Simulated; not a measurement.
# CrSi8Mo3: properties of a relaxed candidate

Aim: for this structure of CrSi8Mo3, see whether it has a gap, which orbitals make up the states near it and how charge is shared, tighten the relaxation and compute its phonons.

Program: an electronic-structure code. Level of theory: DFT PBE, scalar-relativistic, plane waves, PAW. These are calculated values, not measurements.

1 further run of the same task is left out (it didn't finish).

### 1 The structure to begin with

It takes space group P4/mmm (No. 123, tetragonal). Conventional cell: a = 3.188 Å, b = 3.188 Å, c = 15.577 Å, α = 90.00°, β = 90.00°, γ = 90.00°. Around Cr (site symmetry 4/mmm) lie 10 Si at 2.51 to 2.56 Å. Si (site symmetry 4mm) has 5 Mo at 2.60 to 2.65 Å and 5 Si at 2.61 to 2.62 Å as nearest neighbours. Around Si (site symmetry 4mm) lie 5 Mo at 2.60 to 2.65 Å and 5 Si at 2.62 to 2.63 Å. Si (site symmetry 4mm) has 5 Si at 2.43 to 2.60 Å and 4 Cr at 2.56 Å and 1 Mo at 2.62 Å as nearest neighbours. Si (site symmetry 4mm) has 1 Cr at 2.51 Å and 5 Si at 2.60 to 2.63 Å and 4 Mo at 2.61 Å as nearest neighbours. Mo (site symmetry 4mm) has 10 Si at 2.60 to 2.65 Å as nearest neighbours. Mo (site symmetry 4/mmm) is surrounded by 10 Si at 2.60 to 2.65 Å.

As a file:

```cif
data_structure
_symmetry_space_group_name_H-M 'P 1'
_symmetry_Int_Tables_number 1
_cell_length_a 3.1881
_cell_length_b 3.1881
_cell_length_c 15.5775
_cell_angle_alpha 90.000
_cell_angle_beta 90.000
_cell_angle_gamma 90.000
_cell_volume 158.33
loop_
_atom_site_label
_atom_site_type_symbol
_atom_site_fract_x
_atom_site_fract_y
_atom_site_fract_z
_atom_site_occupancy
Cr1 Cr 0.50000 0.50000 0.00000 1
Si1 Si 0.00000 0.00000 0.41622 1
Si2 Si 0.50000 0.50000 0.67009 1
Si3 Si 0.00000 0.00000 0.92210 1
Si4 Si 0.50000 0.50000 0.16137 1
Si5 Si 0.00000 0.00000 0.58378 1
Si6 Si 0.50000 0.50000 0.83863 1
Si7 Si 0.00000 0.00000 0.07790 1
Si8 Si 0.50000 0.50000 0.32991 1
Mo1 Mo 0.00000 0.00000 0.24641 1
Mo2 Mo 0.50000 0.50000 0.50000 1
Mo3 Mo 0.00000 0.00000 0.75359 1
```

The cell was relaxed beforehand at this level, from a generated guess; it is a trial structure. At a tolerance of 0.05 Å it has space group P4/mmm (No. 123); it has 13.19 Å³/atom, an uncorrected energy of -0.45 eV/atom over the elements.

### 2 Static run: bands, density of states and charges

File input.yaml:

```yaml
crystal:
  lattice:
    - [3.1880593549, 0.0, 0.0]
    - [0.0, 3.1880593549, 0.0]
    - [0.0, 0.0, 15.5774903678]
  atoms:
    - { symbol: Cr, position: [0.5, 0.5, 0.0] }
    - { symbol: Si, position: [0.0, 0.0, 0.416215244] }
    - { symbol: Si, position: [0.5, 0.5, 0.6700871224] }
    - { symbol: Si, position: [0.0, 0.0, 0.9220962948] }
    - { symbol: Si, position: [0.5, 0.5, 0.1613660842] }
    - { symbol: Si, position: [0.0, 0.0, 0.583784756] }
    - { symbol: Si, position: [0.5, 0.5, 0.8386339158] }
    - { symbol: Si, position: [0.0, 0.0, 0.0779037052] }
    - { symbol: Si, position: [0.5, 0.5, 0.3299128776] }
    - { symbol: Mo, position: [0.0, 0.0, 0.2464147552] }
    - { symbol: Mo, position: [0.5, 0.5, 0.5] }
    - { symbol: Mo, position: [0.0, 0.0, 0.7535852448] }
basis:
  ecutwfc: 420
kpoints:
  mp_grid: { grid: [12, 12, 4] }
  band_path:
    path:
      - [[0.0, 0.0, 0.0], [0.0, 0.5, 0.0], [0.5, 0.5, 0.0], [0.0, 0.0, 0.0], [0.0, 0.0, 0.5], [0.0, 0.5, 0.5], [0.5, 0.5, 0.5], [0.0, 0.0, 0.5]]
      - [[0.0, 0.5, 0.0], [0.0, 0.5, 0.5]]
      - [[0.5, 0.5, 0.0], [0.5, 0.5, 0.5]]
    npoints: 10
hamiltonian:
  xc: pbe
scf:
  occupations: { method: gaussian, width: 0.1 }
  n_extra_bands: 30
output:
  forces: true
  stress: true
  eigenvalues: true
  populations: true
  dos: { projected: true, de: 0.02, nscf_kmesh: { grid: [15, 15, 5] } }
  bader: false
  write_density: true
  write_potential: true
  elf: true
  volumetric_format: npy
```

On the command line:

```sh
dft run input.yaml --threads 4 --pin off --max-ram 8192MiB --backend cpu --events-out ev --progress --plain --runs-dir out
```

The log of the run:

```text
Warning: RAYON_NUM_THREADS=4 ignored (pool sized by the plan → 4); use --threads N
scf.n_extra_bands = 30 over 44 filled bands (N_el = 88.0): the run solves 74 bands
Engine: dft, aarch64-unknown-linux-gnu
Pseudopotentials: kind: paw
Pseudopotential: Cr, paw, valence charge 14, recommended cutoff 420 eV (normal), Cr.paw
Pseudopotential: Si, paw, valence charge 4, recommended cutoff 420 eV (normal), Si.paw
Pseudopotential: Mo, paw, valence charge 14, recommended cutoff 420 eV (normal), Mo.paw
Functional definition: PBE
  parameter kappa = 0.804
  parameter beta = 0.06672455060314922
  exchange = pbe_x(kappa = kappa, mu = beta*pi^2/3)
  correlation = pbe_c(beta = beta)
Crystal: 12 atoms, lattice volume = 158.325 Å³
Basis set: ecut = 420 eV, 3109 PW (Γ), exchange–correlation on 48×48×216 points (8 copies of the dense FFT grid, shifted against one another)
Bands: 74, of which v1, the nominal top of the filled ones, is band 44 counted from 1 (43 counted from 0)
Symmetry: 16 space group operations
Space group: P4/mmm (ITA 123), of the structure as read, at distance tolerance 5.4e-5 Å
k-points: 84 of 576
Non-local potential: Cr, projectors of the file, l = 0: 3, l = 1: 2, l = 2: 3, l = 3: 1
Non-local potential: Si, projectors of the file, l = 0: 2, l = 1: 2, l = 2: 2
Non-local potential: Mo, projectors of the file, l = 0: 3, l = 1: 2, l = 2: 2, l = 3: 1
PAW form: soft (Blöchl's): semilocal exchange-correlation on the pseudo side does not see the compensation charge
PAW one-centre angular grid: Cr, 590 points (default); XC on 64 Gauss nodes
PAW one-centre angular grid: Si, 110 points (default); XC on 64 Gauss nodes
PAW one-centre angular grid: Mo, 590 points (default); XC on 64 Gauss nodes
Initial density: superposition of atomic densities (neutral atoms: chi_scale 0, normalization atom), corrected by the library's trained network
Initial wavefunctions: pseudopotential atomic-orbital guess
Functional: x = pbe(κ = 0.804, μ = 0.2195149727645171), c = pbe(β = 0.06672455060314922)
SCF iter   1: F=—  HF=-23337.722361 eV  |F-HF|=—  |Δ(HF+E_count)|=         —  Δρ=5.25e-3  dr2=6.72e-2  ethr=1.77e-3  ⟨swp⟩=5.3  Hψ=25455  notcnv=0  defer=620
preconditioner: auto → Kerker (q_TF=auto, 2.474 Å⁻¹)  [metal: Δε(μ)=0.050 eV  Ē_g=9.534 eV  σ=0.100 eV  W_gap=0.28  n_scr=40 (ndim 8)  ℏωp=22.1 eV  f_vac=0.000  D(μ)=1.20/eV (n_scr^D=4)]
SCF iter   2: F=—  HF=-23337.718653 eV  |F-HF|=—  |Δ(HF+E_count)|=   3.71e-3  Δρ=3.16e-3  dr2=3.84e-2  ethr=7.64e-5  ⟨swp⟩=1.0  Hψ=7224  notcnv=0  defer=745
SCF iter   3: F=—  HF=-23337.715195 eV  |F-HF|=—  |Δ(HF+E_count)|=   3.46e-3  Δρ=6.13e-4  dr2=3.12e-3  ethr=4.36e-5  ⟨swp⟩=2.3  Hψ=5613  notcnv=0  defer=745
SCF iter   4: F=—  HF=-23337.715038 eV  |F-HF|=—  |Δ(HF+E_count)|=   1.56e-4  Δρ=2.26e-4  dr2=1.80e-3  ethr=3.55e-6  ⟨swp⟩=1.8  Hψ=4544  notcnv=0  defer=745
SCF iter   5: F=—  HF=-23337.714957 eV  |F-HF|=—  |Δ(HF+E_count)|=   8.11e-5  Δρ=9.34e-5  dr2=2.14e-4  ethr=2.04e-6  ⟨swp⟩=1.0  Hψ=4298  notcnv=0  defer=745
SCF iter   6: F=—  HF=-23337.714948 eV  |F-HF|=—  |Δ(HF+E_count)|=   9.20e-6  Δρ=5.72e-5  dr2=3.02e-5  ethr=2.43e-7  ⟨swp⟩=1.0  Hψ=4297  notcnv=0  defer=745
SCF iter   7: F=—  HF=-23337.715036 eV  |F-HF|=—  |Δ(HF+E_count)|=   8.84e-5  Δρ=1.39e-5  dr2=8.83e-7  ethr=3.44e-8  ⟨swp⟩=1.3  Hψ=4546  notcnv=0  defer=751
SCF iter   8: F=—  HF=-23337.715036 eV  |F-HF|=—  |Δ(HF+E_count)|=   5.16e-8  Δρ=4.01e-6  dr2=1.78e-7  ethr=1.00e-9  ⟨swp⟩=1.6  Hψ=4626  notcnv=0  defer=751
SCF iter   9: F=-23337.715036 eV  HF=-23337.715036 eV  |F-HF|=9.04e-9  |Δ(HF+E_count)|=   1.86e-8  Δρ=1.11e-6  dr2=8.90e-9  ethr=1.14e-10  ⟨swp⟩=14.4  Hψ=41149  notcnv=0
SCF 1 converged in 9 iterations: F = -23337.715036 eV  dr2 = 8.90e-9
NSCF: frozen V_eff on 93 k-points
NSCF: frozen V_eff on 108 k-points
SCF converged after 9 iterations
Free energy (F): -23337.715036 eV
Harris-Foulkes:  -23337.715036 eV  (|F-HF|=9.04e-9)
Internal energy: -23337.709012 eV  (E = F + TS)
E sigma→0 (E₀):  -23337.712024 eV
Entropy (-TS):   -0.006024 eV (-0.502 meV/atom)
Fermi energy:    15.542917 eV
--- Per-component energies (eV) ---
  E_band       = -288.227393
  E_kinetic    = 2025.113388
  E_local      = -5262.790460  (includes V_loc(G=0)·N_el)
  E_nonlocal   = 706.355845
  E_hartree    = 2099.282263
  E_xc         = -1149.178463
  E_vxc        = -1263.233847  (∫ρ·V_xc dr)
  E_paw        = -14901.272979  (= ΣΔE_a)
  E_vpaw       = -692.235036  (= ΣTr[D̂ρ^β])
  E_aug_tail   = 0.000498  (compensation charges beyond the density's cutoff)
  E_ewald      = -6855.219104
  E_smearing   = -0.006024  (= −TS)
  E_closure    = 0.000000  (closes the sum)
  Σ components = -23337.715036   (vs F -23337.715036, Δ=0.00e0)
--- Forces (eV/Å), atoms counted from 1 ---
  atom   1  Cr     0.00000000     0.00000000     0.00000000
  atom   2  Si     0.00000000     0.00000000     0.00046388
  atom   3  Si     0.00000000     0.00000000     0.00163445
  atom   4  Si     0.00000000     0.00000000    -0.00559338
  atom   5  Si     0.00000000     0.00000000    -0.00120406
  atom   6  Si     0.00000000     0.00000000    -0.00046388
  atom   7  Si     0.00000000     0.00000000     0.00120406
  atom   8  Si     0.00000000     0.00000000     0.00559338
  atom   9  Si     0.00000000     0.00000000    -0.00163445
  atom  10  Mo     0.00000000     0.00000000     0.00088218
  atom  11  Mo     0.00000000    -0.00000000     0.00000000
  atom  12  Mo     0.00000000     0.00000000    -0.00088218
  max |Σ_I F_I| component: 3.25e-19 eV/Å
--- Stress (GPa, compression-positive) ---
        0.029504       0.000000       0.000000
        0.000000       0.029504       0.000000
        0.000000       0.000000      -0.003378
  P = ⅓ Tr σ = 0.0185 GPa (0.185 kbar)
--- Band table (eV; the first three rows and the last of 84) ---
  k-point 0: bands = ["-55.9773", "-45.1499", "-45.1460", "-45.1460", "-27.3955", "-27.3955", "-27.2483", "-19.3256", "-19.3190", "-19.3089", "-19.2155", "-19.2155", "-19.2081", "-19.2081", "-19.2080", "-19.2080", "2.0398", "2.6640", "2.7327", "3.9146", "5.4632", "7.3785", "7.4167", "9.3723", "12.1042", "12.1683", "12.2748", "12.4197", "13.0779", "13.0779", "13.3631", "13.3685", "13.4313", "13.5020", "13.5020", "13.7462", "13.7462", "13.7704", "15.0462", "15.0462", "15.0601", "15.0601", "15.4470", "16.0257", "16.0820", "16.1181", "17.1377", "17.1377", "17.1435", "17.1435", "17.5100", "17.8735", "18.7315", "18.8574", "18.9378", "19.0993", "19.0993", "19.7129", "20.0630", "20.2205", "20.2205", "20.5886", "20.6894", "21.1352", "21.2899", "21.8017", "22.1563", "22.1563", "22.3820", "22.3820", "23.8097", "24.7232", "24.7232", "25.3059"]
  k-point 1: bands = ["-55.9773", "-45.1499", "-45.1460", "-45.1460", "-27.3955", "-27.3955", "-27.2483", "-19.3256", "-19.3190", "-19.3089", "-19.2155", "-19.2155", "-19.2081", "-19.2081", "-19.2080", "-19.2080", "2.0756", "2.4323", "3.0296", "3.7460", "5.6781", "6.7587", "8.0423", "9.1691", "12.1078", "12.2645", "12.3541", "12.4271", "13.0991", "13.0991", "13.1862", "13.3621", "13.3951", "13.3951", "13.4474", "13.7725", "13.9129", "13.9129", "14.6375", "14.6375", "15.4470", "15.5196", "15.5196", "16.0252", "16.0832", "16.1174", "16.5747", "16.5747", "17.5262", "17.7213", "17.7213", "18.1667", "18.2936", "18.8240", "18.8240", "18.9208", "19.3790", "19.4662", "19.8742", "20.3342", "20.4765", "20.4765", "20.7711", "21.1933", "21.4107", "21.6796", "21.6796", "21.9261", "22.8950", "22.8950", "23.9987", "24.2175", "24.2175", "25.3533"]
  k-point 2: bands = ["-55.9773", "-45.1499", "-45.1460", "-45.1460", "-27.3955", "-27.3955", "-27.2483", "-19.3256", "-19.3190", "-19.3089", "-19.2155", "-19.2155", "-19.2081", "-19.2081", "-19.2080", "-19.2080", "2.1400", "2.2913", "3.3835", "3.4112", "6.1604", "6.1679", "8.5641", "8.7670", "12.1116", "12.2546", "12.4339", "12.7082", "12.8430", "13.1300", "13.1300", "13.3144", "13.3144", "13.3612", "13.4595", "13.7678", "14.1262", "14.1262", "14.3619", "14.3619", "15.4470", "15.9816", "15.9816", "16.0247", "16.0792", "16.0792", "16.0845", "16.1166", "17.6854", "17.8893", "18.2944", "18.2944", "18.3019", "18.3019", "18.6856", "19.0387", "19.2206", "19.2480", "19.6729", "20.5695", "20.6640", "20.8052", "20.8052", "21.0495", "21.2987", "21.2987", "21.5172", "22.0859", "23.4660", "23.4660", "23.6187", "23.6187", "24.5119", "24.7225"]
  k-point 83: bands = ["-55.9697", "-45.1122", "-45.1083", "-45.1083", "-27.4448", "-27.4448", "-27.2365", "-19.4395", "-19.4395", "-19.4314", "-19.4314", "-19.4312", "-19.4312", "-19.2566", "-19.2566", "-19.2531", "6.5187", "6.5588", "6.5715", "6.9200", "8.9609", "8.9609", "9.2256", "9.2256", "9.4896", "9.4896", "9.7391", "9.7858", "9.8491", "9.8522", "9.8522", "9.8781", "11.9287", "12.1138", "12.1364", "12.2405", "12.6459", "12.6459", "13.2741", "13.2741", "13.7516", "13.7516", "14.2328", "14.2328", "16.3959", "16.4195", "16.7167", "16.8042", "17.2957", "17.9369", "17.9470", "17.9470", "18.2390", "18.3254", "18.3254", "18.3577", "18.9888", "18.9888", "19.4801", "19.6229", "19.9883", "19.9883", "20.0336", "20.0336", "20.1295", "21.0634", "21.1094", "21.1445", "23.8062", "24.1132", "24.3532", "24.4005", "24.5923", "24.5923"]
--- Löwdin populations: 12 sites ---
  site symbol       q [e]
     0     Cr     13.9233
     1     Si      3.8581
     2     Si      3.8609
     3     Si      3.9034
     4     Si      3.8740
     5     Si      3.8581
     6     Si      3.8740
     7     Si      3.9034
     8     Si      3.8609
     9     Mo     14.0740
    10     Mo     14.0736
    11     Mo     14.0740
  spilling = 0.009801 (of n_electrons = 88.000000)
```

It took 56 s on 4 threads of Arm Neoverse V1, shared host; peak memory 1.2 GiB.

Site by site:

```
atom  Löwdin electrons
 Cr1             13.92
 Si2              3.86
 Si3              3.86
 Si4              3.90
 Si5              3.87
 Si6              3.86
 Si7              3.87
 Si8              3.90
 Si9              3.86
Mo10             14.07
Mo11             14.07
Mo12             14.07
```

The Löwdin counts miss 0.86 of the 88 electrons, which the atomic orbitals do not span, so they are no charges.

From bands.tsv, the levels nearest the Fermi level at the path's corners, in eV from the Fermi level:

| point | band 41 | band 42 | band 43 | band 44 | band 45 | band 46 | band 47 | band 48 |
| --- | --- | --- | --- | --- | --- | --- | --- | --- |
| Γ | -0.48 | -0.48 | -0.10 | 0.48 | 0.54 | 0.57 | 1.59 | 1.59 |
| X | -0.63 | -0.61 | -0.45 | -0.45 | 0.88 | 1.95 | 2.04 | 2.27 |
| M | -1.71 | -1.71 | -1.33 | -1.33 | 0.20 | 0.56 | 0.88 | 1.79 |
| Γ | -0.48 | -0.48 | -0.10 | 0.48 | 0.54 | 0.57 | 1.59 | 1.59 |
| Z | -0.10 | 0.44 | 0.44 | 0.48 | 0.54 | 0.54 | 0.54 | 0.57 |
| R | -0.54 | -0.54 | -0.54 | -0.53 | 0.90 | 2.08 | 2.17 | 2.20 |
| A | -1.79 | -1.79 | -1.31 | -1.31 | 0.85 | 0.88 | 1.17 | 1.26 |
| Z | -0.10 | 0.44 | 0.44 | 0.48 | 0.54 | 0.54 | 0.54 | 0.57 |
| X | -0.63 | -0.61 | -0.45 | -0.45 | 0.88 | 1.95 | 2.04 | 2.27 |
| R | -0.54 | -0.54 | -0.54 | -0.53 | 0.90 | 2.08 | 2.17 | 2.20 |
| M | -1.71 | -1.71 | -1.33 | -1.33 | 0.20 | 0.56 | 0.88 | 1.79 |
| A | -1.79 | -1.79 | -1.31 | -1.31 | 0.85 | 0.88 | 1.17 | 1.26 |

Counts of states by energy window (eV from the Fermi level), total and by projection:

```csv
from,to,total,Cr 3d,Si 3s,Si 3p,Mo 4d
-8,-7,2.49,0.10,0.89,0.92,0.51
-7,-6,2.64,0.10,0.41,1.45,0.55
-6,-5,4.73,0.19,0.26,3.17,0.91
-5,-4,3.34,0.15,0.48,1.65,0.87
-4,-3,5.90,0.34,0.66,2.19,2.32
-3,-2,12.65,1.20,0.62,4.58,5.75
-2,-1,9.11,2.27,0.29,3.00,3.24
-1,0,3.34,1.00,0.05,0.43,1.78
0,1,3.40,1.46,0.28,0.68,0.89
1,2,6.36,1.07,0.87,1.55,2.51
2,3,7.99,0.78,1.36,2.12,3.06
3,4,7.93,0.52,0.99,2.60,1.95
4,5,7.09,0.21,0.84,2.78,1.23
5,6,6.45,0.13,0.59,2.85,0.85
```

A further 44 or so states lie below the table's range.

Density in a lattice plane of the grid's cell (edges 3.19 and 15.58 Å, at 0.500 of the third edge), which holds Cr and Si and Mo.

Ten even steps from '0' (0.09 e/Å³) to '9' (22.73 e/Å³):
```
000000
000000
000000
000000
000000
000000
000000
000000
000000
001210
000000
000000
000000
000000
000000
000000
000000
000000
000000
002920
```
Columns run along the first of these edges and rows up along the second, over one cell in 6 and 20 even steps from the bottom left corner. Atoms in the plane (fractional): Cr at (0.50, 0.00), Si at (0.50, 0.67), Si at (0.50, 0.16), Si at (0.50, 0.84), Si at (0.50, 0.33), Mo at (0.50, 0.50).

ELF in the same plane.

Values, 12 rows by 6 columns:
```
0.23 0.34 0.50 0.52 0.50 0.34
0.28 0.54 0.34 0.50 0.34 0.54
0.34 0.41 0.48 0.46 0.48 0.41
0.24 0.50 0.31 0.55 0.31 0.50
0.26 0.32 0.38 0.37 0.38 0.32
0.33 0.17 0.69 0.23 0.69 0.17
0.26 0.32 0.38 0.37 0.38 0.32
0.24 0.50 0.31 0.55 0.31 0.50
0.34 0.41 0.48 0.46 0.48 0.41
0.28 0.54 0.34 0.50 0.34 0.54
0.23 0.34 0.50 0.52 0.50 0.34
0.35 0.09 0.65 0.96 0.65 0.09
```
Columns run along the first of these edges and rows up along the second, over one cell in 6 and 12 even steps from the bottom left corner. Atoms in the plane (fractional): Cr at (0.50, 0.00), Si at (0.50, 0.67), Si at (0.50, 0.16), Si at (0.50, 0.84), Si at (0.50, 0.33), Mo at (0.50, 0.50).

Both are smooth fields of the valence electrons: close to the nuclei they are not physical.

The highest ELF values outside the cores: 0.78 on the Si–Mo line, 0.9 Å from Si; 0.78 on the Si–Cr line, 0.9 Å from Si; 0.70 beside Si, off the lines to its neighbours, 1.0 Å from Si.

### 3 Changed: mp_grid.grid [6, 6, 2]

Changes to input.yaml since step 2:

```diff
@@ -21,9 +21,3 @@
 kpoints:
-  mp_grid: { grid: [12, 12, 4] }
-  band_path:
-    path:
-      - [[0.0, 0.0, 0.0], [0.0, 0.5, 0.0], [0.5, 0.5, 0.0], [0.0, 0.0, 0.0], [0.0, 0.0, 0.5], [0.0, 0.5, 0.5], [0.5, 0.5, 0.5], [0.0, 0.0, 0.5]]
-      - [[0.0, 0.5, 0.0], [0.0, 0.5, 0.5]]
-      - [[0.5, 0.5, 0.0], [0.5, 0.5, 0.5]]
-    npoints: 10
+  mp_grid: { grid: [6, 6, 2] }
 hamiltonian:
@@ -32,13 +26,5 @@
   occupations: { method: gaussian, width: 0.1 }
-  n_extra_bands: 30
 output:
   forces: true
+  eigenvalues: true
   stress: true
-  eigenvalues: true
-  populations: true
-  dos: { projected: true, de: 0.02, nscf_kmesh: { grid: [15, 15, 5] } }
-  bader: false
-  write_density: true
-  write_potential: true
-  elf: true
-  volumetric_format: npy
```

On the command line:

```sh
dft run input.yaml --threads 4 --pin off --max-ram 8192MiB --backend cpu --events-out ev --progress --plain --runs-dir out
```

The log of the run (excerpt; [...] marks lines left out):

```text
Warning: RAYON_NUM_THREADS=4 ignored (pool sized by the plan → 4); use --threads N
[...]
[... 5 set-up lines as earlier in the session ...]
[...]
Crystal: 12 atoms, lattice volume = 158.325 Å³
[...]
  atom   5  Si     0.00000000     0.00000000     0.01237535
  atom   6  Si     0.00000000     0.00000000    -0.00389007
  atom   7  Si     0.00000000     0.00000000    -0.01237535
  atom   8  Si     0.00000000     0.00000000     0.03401408
[...]
--- Stress (GPa, compression-positive) ---
       -0.018951       0.000000       0.000000
        0.000000      -0.018951       0.000000
        0.000000       0.000000      -0.044381
  P = ⅓ Tr σ = -0.0274 GPa (-0.274 kbar)
--- Band table (eV; the first three rows and the last of 20) ---
[...]
```

Run time: 3.9 s. Hardware: 4 threads of Arm Neoverse V1, shared host; peak memory 0.62 GiB.

```
    run     ending  energy change  pressure (GPa)  gap (eV)  force (eV/Å)  cycles   time
 step 2  converged              0             0.0      0.00          0.01       9   56 s
variant  converged  -1.5 meV/atom             0.0      0.00          0.03       9  3.9 s
```

Changing the k-point mesh moves the energy by -1.5 meV/atom, and the largest force goes from 0.01 to 0.03 eV/Å. Sampling errors of the energy have no fixed sign.

[end of part 1 of 3]
